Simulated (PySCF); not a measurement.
# IrF6 (-2): ligand-field states

Aim: compute the ligand-field states of IrF6 (-2).

Programs: PySCF 2.14.0, with routines of our own; each step states its level. All values are computed. Atoms count from 0.

## 1. The system as given

7 atoms, charge -2, states of the metal's open shell are computed; geometry from: model geometry, bond lengths from ionic radii.

## 2. Ligand-field states: state-averaged CASSCF in water

Job settings and geometry (Å):

```
{"job": {"kind": "lf", "basis": {"metal": "x2c-TZVPall", "ligand": "x2c-SVPall"}, "nevpt": true, "solvent": "water"}, "charge": -2, "metal": "Ir", "open_shell": "d5"}
Ir     0.000000     0.000000     0.000000
F      0.000000     0.000000     1.925000
F      0.000000     0.000000    -1.925000
F      1.925000     0.000000     0.000000
F     -1.925000     0.000000     0.000000
F      0.000000     1.925000     0.000000
F     -0.000000    -1.925000     0.000000
```

Level: state-averaged CASSCF of the metal d shell, SC-NEVPT2 on the averaged canonical orbitals, state-interaction spin-orbit coupling.

Started as:

```
$ OMP_NUM_THREADS=1 python lf_run.py task.json out
```

One launch serves the whole session: the jobs run in the order shown.

Log:

```text
basis functions 165, electrons 133, active (5e, 5o)
stage 1: DIIS on the effective Fock matrix, level shift 0.30
cycle   1  E = -18418.7344261060  dE = -1.842e+04  max|g| = 2.910e+00
cycle   2  E = -18421.2639315241  dE = -2.530e+00  max|g| = 1.586e+00
cycle   3  E = -18422.9987548887  dE = -1.735e+00  max|g| = 7.089e-01
cycle   4  E = -18423.3278551838  dE = -3.291e-01  max|g| = 8.097e-02
cycle   5  E = -18423.3379490762  dE = -1.009e-02  max|g| = 4.411e-02
cycle   6  E = -18423.3412187456  dE = -3.270e-03  max|g| = 1.056e-02
cycle   7  E = -18423.3416061644  dE = -3.874e-04  max|g| = 7.187e-03
cycle   8  E = -18423.3416725212  dE = -6.636e-05  max|g| = 3.585e-03
cycle   9  E = -18423.3416989993  dE = -2.648e-05  max|g| = 1.842e-03
cycle  10  E = -18423.3417021741  dE = -3.175e-06  max|g| = 8.509e-04
cycle  11  E = -18423.3417031849  dE = -1.011e-06  max|g| = 6.035e-04
cycle  12  E = -18423.3417036261  dE = -4.412e-07  max|g| = 3.359e-04
cycle  13  E = -18423.3417037434  dE = -1.173e-07  max|g| = 2.111e-04
cycle  14  E = -18423.3417037886  dE = -4.522e-08  max|g| = 1.330e-04
cycle  15  E = -18423.3417038081  dE = -1.951e-08  max|g| = 7.465e-05
cycle  16  E = -18423.3417038136  dE = -5.457e-09  max|g| = 4.754e-05
cycle  17  E = -18423.3417038156  dE = -2.023e-09  max|g| = 2.869e-05
cycle  18  E = -18423.3417038164  dE = -8.040e-10  max|g| = 1.823e-05
cycle  19  E = -18423.3417038167  dE = -3.092e-10  max|g| = 1.102e-05
cycle  20  E = -18423.3417038168  dE = -1.273e-10  max|g| = 7.100e-06
converged average energy = -18423.3417038168

 mult deg   label        CASSCF/cm-1   NEVPT2/cm-1
   2   3   2T2g                0.0           0.0
   4   3   4T1g            19949.9       24166.5
   4   3   4T2g            25901.8       28641.3
   2   3   2T1g            29719.0       33068.7
   2   1   2A2g            30129.5       33650.5
   2   3   2T2g            32377.1       35533.2
   2   2   2Eg             34150.8       36908.9
   6   1   6A1g            30005.3       40499.2
   2   3   2T1g            39603.8       41043.6
   2   3   2T2g            40754.9       41230.9
   2   1   2A1g            44382.0       44470.8
   2   2   2Eg             50790.7       51932.3
   4   1   4A1g            50165.4       57920.8
   4   2   4Eg             51432.0       58903.5
   4   3   4T2g            53802.7       61056.5
   4   2   4Eg             56089.5       61872.1
   2   1   2A1g            60105.0       66780.1
   2   3   2T2g            62453.1       68489.3
   4   1   4A2g            66052.3       68712.1
   4   3   4T1g            63803.5       69374.5
   2   2   2Eg             64515.6       69822.7
   2   3   2T2g            67158.5       72127.2
   2   3   2T1g            67449.7       72357.3
   2   1   2A2g            69398.8       73274.4
   2   3   2T1g            69729.4       73373.4
   2   1   2A1g            71876.0       74871.7
   2   2   2Eg             72323.3       75157.8
   2   3   2T1g            75841.7       79712.2
   2   3   2T2g            79340.2       81692.6
   2   2   2Eg             81842.1       82440.1
   2   3   2T1g            92365.1       92052.3
   2   3   2T2g            95674.2       95436.4
   4   3   4T1g            88764.7       97700.9
   4   3   4T2g            94974.5      102299.5
   2   3   2T1g            98949.2      105813.2
   2   1   2A2g            98741.1      106825.9
   2   3   2T2g           104093.5      108742.8
   2   2   2Eg            103909.2      110359.0
   2   3   2T2g           109025.9      114037.9
   2   3   2T1g           113464.0      116169.7
   2   1   2A1g           114318.5      117866.4
   2   2   2Eg            127424.8      127876.4
   2   3   2T2g           140387.1      147410.6

spin-orbit levels / cm-1
      0.00  x2  2T2g 0.91 4T1g 0.06
   7625.65  x4  2T2g 0.93 4T1g 0.04
  26517.19  x4  4T1g 0.68 4T2g 0.15 6A1g 0.05
  29157.00  x2  4T1g 0.80 6A1g 0.08 2T2g 0.05
  30262.66  x4  4T1g 0.81 4T2g 0.13
  31481.66  x2  4T1g 0.83 4T2g 0.13
  34402.44  x2  4T2g 0.81 4T1g 0.12
  34838.50  x4  4T2g 0.58 4T1g 0.20 2T1g 0.12
  34966.56  x2  4T2g 0.70 2A2g 0.16 2T2g 0.05
  34983.04  x4  4T2g 0.72 2T2g 0.16 4T1g 0.06
  37298.70  x4  2T1g 0.65 4T2g 0.18 2Eg 0.08
  39518.13  x2  2T2g 0.46 2A2g 0.42 2T2g 0.05
  40551.28  x2  2T1g 0.77 2T1g 0.14 2A1g 0.04
  42868.82  x2  2T2g 0.39 2A2g 0.33 4T2g 0.22
  43300.49  x4  2T2g 0.54 2T2g 0.22 4T2g 0.07
  44373.24  x4  2Eg 0.67 2T2g 0.16
  45350.97  x4  2T1g 0.26 2T2g 0.24 2T2g 0.18
  48265.72  x2  2T1g 0.71 2T1g 0.16 2A1g 0.05
  48537.29  x2  6A1g 0.87 4T1g 0.08
  48601.57  x4  6A1g 0.84 4T1g 0.09 4T1g 0.03
```

Run time: 22 s. Hardware: 1 thread of Arm Neoverse V2, shared host; peak memory 0.45 GiB.

Warnings kept with the result: strongly covalent, metal-shell active space is small for this complex.

Key values:

```tsv
quantity	value
spin-orbit constant ζ	4096 cm⁻¹
```

Powder susceptibility:

```tsv
T (K)	χT (cm³ K/mol)	μ(eff)
2	0.383	1.75
5	0.383	1.75
10	0.384	1.75
20	0.385	1.76
30	0.387	1.76
50	0.390	1.77
75	0.394	1.78
100	0.398	1.78
150	0.406	1.80
200	0.414	1.82
250	0.423	1.84
300	0.431	1.86
```

## 3. Ligand-field states: state-averaged CASSCF (bond length × 0.92) in water

Job settings and geometry (Å):

```
{"job": {"kind": "lf", "basis": {"metal": "x2c-TZVPall", "ligand": "x2c-SVPall"}, "nevpt": true, "solvent": "water", "reuse": true}, "charge": -2, "metal": "Ir", "open_shell": "d5"}
Ir     0.000000     0.000000     0.000000
F      0.000000     0.000000     1.771000
F      0.000000     0.000000    -1.771000
F      1.771000     0.000000     0.000000
F     -1.771000     0.000000     0.000000
F      0.000000     1.771000     0.000000
F     -0.000000    -1.771000     0.000000
```

With the program's defaults for keys left out, this is: state-averaged CASSCF of the metal d shell, SC-NEVPT2 on the averaged canonical orbitals, state-interaction spin-orbit coupling.

Log:

```text
basis functions 165, electrons 133, active (5e, 5o)
start from the orbitals of the previous structure
stage 1: DIIS on the effective Fock matrix, level shift 0.30
cycle   1  E = -18417.6738166358  dE = -1.842e+04  max|g| = 6.018e+01
cycle   2  E = -18422.8932473219  dE = -5.219e+00  max|g| = 6.591e-01
cycle   3  E = -18423.0744209906  dE = -1.812e-01  max|g| = 1.224e-01
cycle   4  E = -18423.0962319697  dE = -2.181e-02  max|g| = 6.199e-02
cycle   5  E = -18423.1007417343  dE = -4.510e-03  max|g| = 2.305e-02
cycle   6  E = -18423.1013973120  dE = -6.556e-04  max|g| = 1.088e-02
cycle   7  E = -18423.1015788142  dE = -1.815e-04  max|g| = 5.878e-03
cycle   8  E = -18423.1016259604  dE = -4.715e-05  max|g| = 3.094e-03
cycle   9  E = -18423.1016374708  dE = -1.151e-05  max|g| = 1.521e-03
cycle  10  E = -18423.1016404495  dE = -2.979e-06  max|g| = 6.921e-04
cycle  11  E = -18423.1016410415  dE = -5.920e-07  max|g| = 3.104e-04
cycle  12  E = -18423.1016411487  dE = -1.072e-07  max|g| = 1.387e-04
cycle  13  E = -18423.1016411673  dE = -1.861e-08  max|g| = 6.102e-05
cycle  14  E = -18423.1016411705  dE = -3.212e-09  max|g| = 2.660e-05
cycle  15  E = -18423.1016411711  dE = -5.602e-10  max|g| = 1.160e-05
cycle  16  E = -18423.1016411712  dE = -1.055e-10  max|g| = 5.017e-06
converged average energy = -18423.1016411712

 mult deg   label        CASSCF/cm-1   NEVPT2/cm-1
   2   3   2T2g                0.0           0.0
   4   3   4T1g            35182.5       38407.1
   4   3   4T2g            41243.6       42652.3
   2   3   2T1g            44657.4       47034.3
   2   1   2A2g            44954.3       47379.8
   2   3   2T2g            47302.5       49312.6
   2   2   2Eg             49002.1       50547.7
   2   3   2T1g            54818.3       54697.5
   2   3   2T2g            55589.4       54738.2
   2   1   2A1g            59468.5       57760.4
   2   2   2Eg             67324.5       65344.8
   6   1   6A1g            60803.5       69284.4
   4   1   4A1g            80360.6       86230.9
   4   2   4Eg             81595.1       87078.9
   4   3   4T2g            83786.5       88885.0
   4   2   4Eg             86204.4       89843.4
   2   1   2A1g            89962.8       94823.3
   2   3   2T2g            92249.1       96251.9
   4   1   4A2g            96358.8       96548.7
   4   3   4T1g            93498.6       96790.8
   2   2   2Eg             93718.6       97587.4
   2   3   2T2g            96761.8       99682.4
   2   3   2T1g            97079.5       99982.9
   2   1   2A2g            99148.4      100830.2
   2   3   2T1g            99571.6      100850.9
   2   2   2Eg            101335.8      102394.0
   2   1   2A1g           101414.8      102409.1
   2   3   2T1g           105321.4      106909.0
   2   3   2T2g           109118.6      108728.7
   2   2   2Eg            111237.5      109417.7
   2   3   2T1g           122996.8      117936.7
   2   3   2T2g           126557.8      121089.3
   4   3   4T1g           133419.6      139541.7
   4   3   4T2g           139672.3      143803.5
   2   3   2T1g           142936.6      148057.8
   2   1   2A2g           143075.2      148303.2
   2   3   2T2g           146966.2      150689.5
   2   2   2Eg            147861.3      151610.6
   2   3   2T2g           153530.3      155346.6
   2   3   2T1g           156210.3      156869.9
   2   1   2A1g           158432.7      158486.2
   2   2   2Eg            170327.7      167765.3
   2   3   2T2g           198136.1      202643.5

spin-orbit levels / cm-1
      0.00  x2  2T2g 0.95
   7183.07  x4  2T2g 0.97
  40383.70  x4  4T1g 0.71 4T2g 0.17 2Eg 0.04
  42858.05  x2  4T1g 0.89
  43734.47  x4  4T1g 0.83 4T2g 0.13
  44929.89  x2  4T1g 0.82 4T2g 0.15
  47594.65  x2  4T2g 0.80 4T1g 0.14
  48105.43  x4  4T2g 0.64 4T1g 0.22 2T1g 0.08
  48354.85  x4  4T2g 0.71 2T2g 0.17 4T1g 0.07
  48365.93  x2  4T2g 0.71 2A2g 0.18 2T2g 0.05
  50593.94  x4  2T1g 0.70 4T2g 0.14 2Eg 0.09
  52678.03  x2  2T2g 0.45 2A2g 0.45 2T2g 0.05
  53877.87  x2  2T1g 0.79 2T1g 0.13 2A1g 0.04
  55909.62  x2  2T2g 0.43 2A2g 0.31 4T2g 0.22
  56487.84  x4  2T2g 0.60 2T2g 0.22 4T2g 0.08
  57372.70  x4  2Eg 0.71 2T2g 0.15
  58463.52  x4  2T2g 0.30 2T1g 0.27 2T2g 0.14
  61194.80  x2  2T1g 0.77 2T1g 0.15
  62296.12  x4  2T1g 0.62 2T2g 0.26 2T1g 0.03
  63372.98  x2  2T2g 0.93
```

It took 14 s on 1 thread of Arm Neoverse V2, shared host; peak memory 0.45 GiB.

Warnings kept with the result: strongly covalent, metal-shell active space is small for this complex.

In short:

```tsv
quantity	value
spin-orbit constant ζ	4130 cm⁻¹
```

Powder susceptibility:

```tsv
T (K)	χT (cm³ K/mol)	μ(eff)
2	0.352	1.68
20	0.355	1.68
100	0.367	1.71
300	0.397	1.78
```

## 4. Ligand-field states: state-averaged CASSCF (bond length × 0.95) in water

Job settings and geometry (Å):

```
{"job": {"kind": "lf", "basis": {"metal": "x2c-TZVPall", "ligand": "x2c-SVPall"}, "nevpt": true, "solvent": "water", "reuse": true}, "charge": -2, "metal": "Ir", "open_shell": "d5"}
Ir     0.000000     0.000000     0.000000
F      0.000000     0.000000     1.828700
F      0.000000     0.000000    -1.828700
F      1.828700     0.000000     0.000000
F     -1.828700     0.000000     0.000000
F      0.000000     1.828700     0.000000
F     -0.000000    -1.828700     0.000000
```

With the program's defaults for keys left out, this is: state-averaged CASSCF of the metal d shell, SC-NEVPT2 on the averaged canonical orbitals, state-interaction spin-orbit coupling.

Log:

```text
basis functions 165, electrons 133, active (5e, 5o)
start from the orbitals of the previous structure
stage 1: DIIS on the effective Fock matrix, level shift 0.30
cycle   1  E = -18422.1581880336  dE = -1.842e+04  max|g| = 2.569e+01
cycle   2  E = -18423.1931727443  dE = -1.035e+00  max|g| = 3.257e-01
cycle   3  E = -18423.2238963177  dE = -3.072e-02  max|g| = 4.703e-02
cycle   4  E = -18423.2262459747  dE = -2.350e-03  max|g| = 2.516e-02
cycle   5  E = -18423.2267530845  dE = -5.071e-04  max|g| = 9.422e-03
cycle   6  E = -18423.2268543076  dE = -1.012e-04  max|g| = 4.664e-03
cycle   7  E = -18423.2268795661  dE = -2.526e-05  max|g| = 2.224e-03
cycle   8  E = -18423.2268853342  dE = -5.768e-06  max|g| = 1.149e-03
cycle   9  E = -18423.2268865132  dE = -1.179e-06  max|g| = 5.620e-04
cycle  10  E = -18423.2268867569  dE = -2.437e-07  max|g| = 2.595e-04
cycle  11  E = -18423.2268868047  dE = -4.778e-08  max|g| = 1.189e-04
cycle  12  E = -18423.2268868136  dE = -8.931e-09  max|g| = 5.391e-05
cycle  13  E = -18423.2268868153  dE = -1.684e-09  max|g| = 2.369e-05
cycle  14  E = -18423.2268868157  dE = -3.456e-10  max|g| = 1.023e-05
cycle  15  E = -18423.2268868157  dE = -5.457e-11  max|g| = 4.398e-06
converged average energy = -18423.2268868157

 mult deg   label        CASSCF/cm-1   NEVPT2/cm-1
   2   3   2T2g                0.0           0.0
   4   3   4T1g            28648.7       32287.5
   4   3   4T2g            34696.4       36657.5
   2   3   2T1g            38280.3       41058.9
   2   1   2A2g            38587.0       41466.1
   2   3   2T2g            40918.3       43398.6
   2   2   2Eg             42639.2       44685.4
   2   3   2T1g            48362.6       48875.7
   2   3   2T2g            49307.1       48992.5
   2   1   2A1g            53079.9       52088.8
   6   1   6A1g            47538.7       56881.4
   2   2   2Eg             60510.7       59661.4
   4   1   4A1g            67422.8       74091.0
   4   2   4Eg             68657.4       74999.4
   4   3   4T2g            70885.7       76906.7
   4   2   4Eg             73321.2       77848.0
   2   1   2A1g            77187.1       82827.9
   2   3   2T2g            79486.0       84353.7
   4   1   4A2g            83511.3       84755.8
   4   3   4T1g            80736.0       84995.4
   2   2   2Eg             81143.5       85691.3
   2   3   2T2g            84081.2       87865.2
   2   3   2T1g            84410.3       88162.9
   2   1   2A2g            86452.0       89050.2
   2   3   2T1g            86832.9       89106.6
   2   1   2A1g            88807.2       90647.1
   2   2   2Eg             88872.4       90710.6
   2   3   2T1g            92712.4       95247.9
   2   3   2T2g            96450.5       97172.4
   2   2   2Eg             98731.1       97957.1
   2   3   2T1g           110202.8      106778.5
   2   3   2T2g           113719.9      110063.4
   4   3   4T1g           114247.7      121597.2
   4   3   4T2g           120516.0      126038.9
   2   3   2T1g           123980.6      130164.8
   2   1   2A2g           124042.5      130507.8
   2   3   2T2g           128359.2      132871.2
   2   2   2Eg            128977.5      133927.0
   2   3   2T2g           134530.9      137705.8
   2   3   2T1g           137770.1      139446.7
   2   1   2A1g           139546.1      141118.7
   2   2   2Eg            151905.8      150697.0
   2   3   2T2g           173230.8      179005.2

spin-orbit levels / cm-1
      0.00  x2  2T2g 0.94 4T1g 0.04
   7355.20  x4  2T2g 0.96
  34418.32  x4  4T1g 0.70 4T2g 0.17 2Eg 0.04
  36960.41  x2  4T1g 0.86 6A1g 0.04 2T2g 0.03
  37897.63  x4  4T1g 0.83 4T2g 0.12
  39102.09  x2  4T1g 0.83 4T2g 0.14
  41888.51  x2  4T2g 0.80 4T1g 0.13
  42379.81  x4  4T2g 0.63 4T1g 0.22 2T1g 0.09
  42586.72  x4  4T2g 0.71 2T2g 0.17 4T1g 0.06
  42589.70  x2  4T2g 0.71 2A2g 0.17 2T2g 0.05
  44859.55  x4  2T1g 0.68 4T2g 0.16 2Eg 0.08
  46987.56  x2  2T2g 0.45 2A2g 0.44 2T2g 0.05
  48147.50  x2  2T1g 0.78 2T1g 0.13 2A1g 0.04
  50271.25  x2  2T2g 0.42 2A2g 0.32 4T2g 0.22
  50822.62  x4  2T2g 0.59 2T2g 0.21 4T2g 0.08
  51775.56  x4  2Eg 0.71 2T2g 0.15
  52825.82  x4  2T2g 0.29 2T1g 0.27 2T2g 0.15
  55643.00  x2  2T1g 0.76 2T1g 0.15 2A1g 0.04
  56723.92  x4  2T1g 0.60 2T2g 0.27 2T1g 0.03
  57835.33  x2  2T2g 0.92
```

Run time: 14 s. Hardware: 1 thread of Arm Neoverse V2, shared host; peak memory 0.45 GiB.

Warnings kept with the result: strongly covalent, metal-shell active space is small for this complex.

Key values:

```tsv
quantity	value
spin-orbit constant ζ	4121 cm⁻¹
```

Powder susceptibility:

```tsv
T (K)	χT (cm³ K/mol)	μ(eff)
2	0.364	1.71
20	0.366	1.71
100	0.379	1.74
300	0.410	1.81
```

## 5. Ligand-field states: state-averaged CASSCF (bond length × 0.98) in water

Job settings and geometry (Å):

```
{"job": {"kind": "lf", "basis": {"metal": "x2c-TZVPall", "ligand": "x2c-SVPall"}, "nevpt": true, "solvent": "water", "reuse": true}, "charge": -2, "metal": "Ir", "open_shell": "d5"}
Ir     0.000000     0.000000     0.000000
F      0.000000     0.000000     1.886500
F      0.000000     0.000000    -1.886500
F      1.886500     0.000000     0.000000
F     -1.886500     0.000000     0.000000
F      0.000000     1.886500     0.000000
F     -0.000000    -1.886500     0.000000
```

Method: state-averaged CASSCF of the metal d shell, SC-NEVPT2 on the averaged canonical orbitals, state-interaction spin-orbit coupling.

Log:

```text
basis functions 165, electrons 133, active (5e, 5o)
start from the orbitals of the previous structure
stage 1: DIIS on the effective Fock matrix, level shift 0.30
cycle   1  E = -18422.5069099418  dE = -1.842e+04  max|g| = 2.455e+01
cycle   2  E = -18423.2815882999  dE = -7.747e-01  max|g| = 2.678e-01
cycle   3  E = -18423.3052836875  dE = -2.370e-02  max|g| = 3.936e-02
cycle   4  E = -18423.3070948955  dE = -1.811e-03  max|g| = 2.376e-02
cycle   5  E = -18423.3075497191  dE = -4.548e-04  max|g| = 8.923e-03
cycle   6  E = -18423.3076319540  dE = -8.223e-05  max|g| = 4.233e-03
cycle   7  E = -18423.3076516669  dE = -1.971e-05  max|g| = 2.297e-03
cycle   8  E = -18423.3076566719  dE = -5.005e-06  max|g| = 1.199e-03
cycle   9  E = -18423.3076576766  dE = -1.005e-06  max|g| = 5.860e-04
cycle  10  E = -18423.3076578669  dE = -1.903e-07  max|g| = 2.751e-04
cycle  11  E = -18423.3076579082  dE = -4.127e-08  max|g| = 1.240e-04
cycle  12  E = -18423.3076579163  dE = -8.065e-09  max|g| = 5.562e-05
cycle  13  E = -18423.3076579180  dE = -1.706e-09  max|g| = 2.427e-05
cycle  14  E = -18423.3076579183  dE = -3.020e-10  max|g| = 1.043e-05
cycle  15  E = -18423.3076579183  dE = -6.548e-11  max|g| = 4.456e-06
converged average energy = -18423.3076579183

 mult deg   label        CASSCF/cm-1   NEVPT2/cm-1
   2   3   2T2g                0.0           0.0
   4   3   4T1g            23131.5       27108.6
   4   3   4T2g            29129.0       31552.3
   2   3   2T1g            32858.0       35969.9
   2   1   2A2g            33219.3       36474.4
   2   3   2T2g            35505.6       38382.5
   2   2   2Eg             37257.0       39722.2
   2   3   2T1g            42828.2       43891.7
   2   3   2T2g            43904.8       44055.8
   6   1   6A1g            36401.8       46429.1
   2   1   2A1g            47589.7       47235.9
   2   2   2Eg             54455.6       54754.8
   4   1   4A1g            56477.9       63789.7
   4   2   4Eg             57729.2       64746.2
   4   3   4T2g            60034.7       66793.5
   4   2   4Eg             62394.9       67667.2
   2   1   2A1g            66354.7       72614.3
   2   3   2T2g            68680.9       74245.8
   4   1   4A2g            72473.0       74574.7
   4   3   4T1g            69986.1       75029.3
   2   2   2Eg             70568.8       75584.5
   2   3   2T2g            73345.6       77834.6
   2   3   2T1g            73656.0       78097.6
   2   1   2A2g            75646.7       79005.9
   2   3   2T1g            75995.1       79090.0
   2   1   2A1g            78076.4       80606.4
   2   2   2Eg             78351.2       80790.1
   2   3   2T1g            82018.8       85346.6
   2   3   2T2g            85626.8       87313.0
   2   2   2Eg             88030.0       88093.4
   2   3   2T1g            99027.6       97281.2
   2   3   2T2g           102431.7      100683.9
   4   3   4T1g            98061.5      106371.1
   4   3   4T2g           104303.9      110922.5
   2   3   2T1g           108022.1      114805.4
   2   1   2A2g           107972.5      115413.8
   2   3   2T2g           112840.6      117586.8
   2   2   2Eg            113047.5      118910.2
   2   3   2T2g           118363.7      122647.7
   2   3   2T1g           122286.5      124619.7
   2   1   2A1g           123535.7      126312.9
   2   2   2Eg            136346.9      136160.2
   2   3   2T2g           152310.3      158894.6

spin-orbit levels / cm-1
      0.00  x2  2T2g 0.92 4T1g 0.05
   7521.00  x4  2T2g 0.94 4T1g 0.03
  29376.73  x4  4T1g 0.69 4T2g 0.16 6A1g 0.04
  31983.53  x2  4T1g 0.83 6A1g 0.06 2T2g 0.04
  33008.72  x4  4T1g 0.82 4T2g 0.12
  34221.57  x2  4T1g 0.83 4T2g 0.13
  37095.88  x2  4T2g 0.81 4T1g 0.13
  37559.99  x4  4T2g 0.60 4T1g 0.21 2T1g 0.11
  37718.35  x2  4T2g 0.70 2A2g 0.17 2T2g 0.05
  37724.24  x4  4T2g 0.71 2T2g 0.17 4T1g 0.06
  40025.11  x4  2T1g 0.67 4T2g 0.17 2Eg 0.08
  42207.53  x2  2T2g 0.46 2A2g 0.43 2T2g 0.05
  43296.75  x2  2T1g 0.78 2T1g 0.14 2A1g 0.04
  45535.43  x2  2T2g 0.40 2A2g 0.32 4T2g 0.22
  46026.47  x4  2T2g 0.57 2T2g 0.22 4T2g 0.08
  47053.06  x4  2Eg 0.69 2T2g 0.15
  48050.73  x4  2T1g 0.26 2T2g 0.26 2T2g 0.17
  50934.54  x2  2T1g 0.73 2T1g 0.16 2A1g 0.04
  51977.24  x4  2T1g 0.58 2T2g 0.28 2T1g 0.03
  53088.86  x2  2T2g 0.90
```

It took 14 s on 1 thread of Arm Neoverse V2, shared host; peak memory 0.46 GiB.

Warnings kept with the result: strongly covalent, metal-shell active space is small for this complex.

From this job:

```tsv
quantity	value
spin-orbit constant ζ	4107 cm⁻¹
```

Powder susceptibility:

```tsv
T (K)	χT (cm³ K/mol)	μ(eff)
2	0.375	1.73
20	0.378	1.74
100	0.391	1.77
300	0.422	1.84
```

[end of part 1 of 2]
